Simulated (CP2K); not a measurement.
# GeNH4Cl (SMILES [NH2][GeH2][Cl]): GFN1-xTB

Aim: the energy change on altering one bond length of GeNH4Cl at GFN1-xTB, from 2 runs. 

The calculation is run with CP2K 2026.2.

4 further runs of the same task are left out: 4 that didn't finish. Runs told in other sessions of the task aren't counted.

## 1. The system as given

GeNH4Cl has 7 atoms, charge 0, and is taken as a singlet. SMILES: `[NH2][GeH2][Cl]`. The shape is that of a PBE0-D4/def2-TZVP optimisation. This is one conformer, not always the lowest.

Bond lengths: N1–Ge2 1.818 Å, Ge2–Cl3 2.176 Å, N1–H4 1.010 Å, N1–H5 1.010 Å, Ge2–H6 1.530 Å, Ge2–H7 1.530 Å. Angles: N1–Ge2–Cl3 112.8°, N1–Ge2–H6 108.7°, N1–Ge2–H7 108.7°, Cl3–Ge2–H6 105.8°, Cl3–Ge2–H7 105.8°, Ge2–N1–H4 115.0°, Ge2–N1–H5 115.0°, H6–Ge2–H7 115.1°, H4–N1–H5 109.1°.

## 2. The energy at GFN1-xTB

File qs.inp:

```
&GLOBAL
 PROJECT_NAME qs
 RUN_TYPE ENERGY
 PRINT_LEVEL MEDIUM
&END GLOBAL

&FORCE_EVAL
 METHOD QUICKSTEP
 &DFT
  CHARGE 0
  MULTIPLICITY 1
  &QS
   METHOD XTB
   EPS_DEFAULT 1.0E-10
   &XTB
    GFN_TYPE 1
    CHECK_ATOMIC_CHARGES F
   &END XTB
  &END QS
  ! isolated system
  &POISSON
   PERIODIC NONE
   POISSON_SOLVER ANALYTIC
  &END POISSON
  &SCF
   SCF_GUESS ATOMIC
   EPS_SCF 1.0E-07
   MAX_SCF 80
   ADDED_MOS 2
   &DIAGONALIZATION
    ALGORITHM STANDARD
   &END DIAGONALIZATION
   &MIXING
    METHOD BROYDEN_MIXING
    ALPHA 0.4
    NBUFFER 8
   &END MIXING
   &SMEAR ON
    METHOD FERMI_DIRAC
    ELECTRONIC_TEMPERATURE [K] 300
   &END SMEAR
  &END SCF
  ! extra output
  &PRINT
   &MOMENTS
    PERIODIC F
    REFERENCE COM
    MAX_MOMENT 1
   &END MOMENTS
   &MO ON
    ENERGIES T
    OCCUPATION_NUMBERS T
    NDIGITS 6
    &EACH
     QS_SCF 0
    &END EACH
    ADD_LAST NUMERIC
   &END MO
   &HIRSHFELD OFF
   &END HIRSHFELD
  &END PRINT
 &END DFT
 ! structure
 &SUBSYS
  ! box in angstrom
  &CELL
   ABC [angstrom] 11.6 10.9 11.2
   PERIODIC NONE
  &END CELL
  &COORD
   N      4.917450     6.560350     4.867550
   Ge     6.290250     6.048150     5.943450
   Cl     6.104850     3.990250     6.624750
   H      4.009450     6.571650     5.310650
   H      4.851450     6.059550     3.992550
   H      6.269650     6.909750     7.207450
   H      7.590550     6.106150     5.139650
  &END COORD
 &END SUBSYS
&END FORCE_EVAL
```

Command:

```bash
$ OMP_NUM_THREADS=1 cp2k.psmp qs.inp > qs.out
```

Standard output:

```text
CP2K| version string:                                       CP2K version 2026.2
[...]
 GLOBAL| Method name                                                        CP2K
[...]
 GLOBAL| Run type                                                         ENERGY
[...]
                             - Atoms:                                          7
[...]
                             - Spherical basis functions:                     30
[...]
 Number of electrons:                                                         20
[...]
     1 NoMix/Diag. 0.40E+00    0.0     1.76657252       -11.0588431558 -1.11E+01
[...]
    67 Broy./Diag. 0.40E+00    0.0     0.00000006       -11.3374220361  3.19E-07
  *** SCF run converged in    67 steps ***
[...]
  Fermi energy:                                                -0.23480298913341
[...]
 TB_DIPOLE| Moment [Debye]         -0.41062187       0.41079293      -0.42212702
 TB_DIPOLE| Derivative [a.u.]       0.00000000       0.00000000       0.00000000
[...]
 ENERGY| Total FORCE_EVAL ( QS ) energy [hartree]            -11.337422036088425
[...]
```

Wall time 0.4 s (1 thread of Arm Neoverse V1, shared host).

## 3. The distorted shape

File molecule.inp:

```
&GLOBAL
  PROJECT_NAME molecule
  RUN_TYPE ENERGY
  PRINT_LEVEL MEDIUM
&END GLOBAL

&FORCE_EVAL
  METHOD Quickstep
  &DFT
    &QS
      METHOD XTB
      EPS_DEFAULT 1.0E-10
      &XTB
        GFN_TYPE 1
        CHECK_ATOMIC_CHARGES F
      &END XTB
    &END QS
    &POISSON
      PERIODIC NONE
      POISSON_SOLVER ANALYTIC
    &END POISSON
    &SCF
      SCF_GUESS ATOMIC
      EPS_SCF 1.0E-07
      MAX_SCF 40
      &OT
        MINIMIZER CG
        PRECONDITIONER FULL_SINGLE_INVERSE
      &END OT
      &OUTER_SCF
        EPS_SCF 1.0E-07
        MAX_SCF 10
      &END OUTER_SCF
    &END SCF
    &PRINT
      &MOMENTS
        PERIODIC F
        REFERENCE COM
        MAX_MOMENT 1
      &END MOMENTS
      &MO_CUBES
        NLUMO 3
        NHOMO -1
        WRITE_CUBE F
      &END MO_CUBES
      &HIRSHFELD OFF
      &END HIRSHFELD
    &END PRINT
  &END DFT
  &SUBSYS
    &CELL
      ABC 12.2 10.9 11.2
      PERIODIC NONE
    &END CELL
    &COORD
      N      4.892364     6.560350     4.867550
      Ge     6.265164     6.048150     5.943450
      Cl     6.079764     3.990250     6.624750
      H      3.984364     6.571650     5.310650
      H      4.826364     6.059550     3.992550
      H      6.244564     6.909750     7.207450
      H      8.215635     6.135151     4.737737
    &END COORD
  &END SUBSYS
&END FORCE_EVAL
```

Command:

```bash
$ OMP_NUM_THREADS=1 cp2k.psmp -i molecule.inp > molecule.out 2>&1
```

Standard output:

```text
CP2K| version string:                                       CP2K version 2026.2
[...]
 GLOBAL| Method name                                                        CP2K
[...]
 GLOBAL| Run type                                                         ENERGY
[...]
                             - Atoms:                                          7
[...]
                             - Spherical basis functions:                     30
[...]
 Number of electrons:                                                         20
[...]
     1 OT CG       0.80E-01    0.0     0.29845982       -10.9364717555 -1.09E+01
[...]
    33 OT CG       0.48E-01    0.0     0.00000009       -11.2677384068 -1.95E-13
  *** SCF run converged in    33 steps ***
[...]
 TB_DIPOLE| Moment [Debye]         -1.25411165       0.37572559       0.16203521
 TB_DIPOLE| Derivative [a.u.]       0.00000000       0.00000000       0.00000000
[...]
 ENERGY| Total FORCE_EVAL ( QS ) energy [hartree]            -11.267738406797914
[...]
```

It took 0.66 s on 1 thread of Arm Neoverse V1, shared host.

## 4. Summary of results

At GFN1-xTB:

| quantity | value |
| --- | --- |
| first shape: total energy | -11.33742 Eh |
| first shape: dipole moment (from atomic charges alone) | 0.72 D |
| first shape: HOMO energy | -11.38 eV |
| first shape: LUMO energy | -5.49 eV |
| first shape: HOMO–LUMO gap | 5.88 eV |
| first shape: dispersion energy | -5.15 kJ/mol |
| distorted shape: total energy | -11.26774 Eh |
| distorted shape: dipole moment (from atomic charges alone) | 1.32 D |
| distorted shape: HOMO energy | -11.37 eV |
| distorted shape: dispersion energy | -5.75 kJ/mol |
| energy change with the Ge2–H7 bond stretched from 1.530 to 2.295 Å | 1.896 eV |

**Reading.** One bond (distorted shape) is far stretched, which a spin-restricted single reference describes badly. With the Ge2–H7 bond stretched from 1.530 to 2.295 Å the energy rises by 1.90 eV (44 kcal/mol). The first shape isn't relaxed at this level, so the change isn't measured from a minimum. A restricted reference can't describe the breaking bond well at this length. The dipole (first shape) comes from point charges on the atoms alone, without atomic dipoles, so it is partial. The dipole (distorted shape) comes from point charges on the atoms alone, without atomic dipoles, so it is partial.
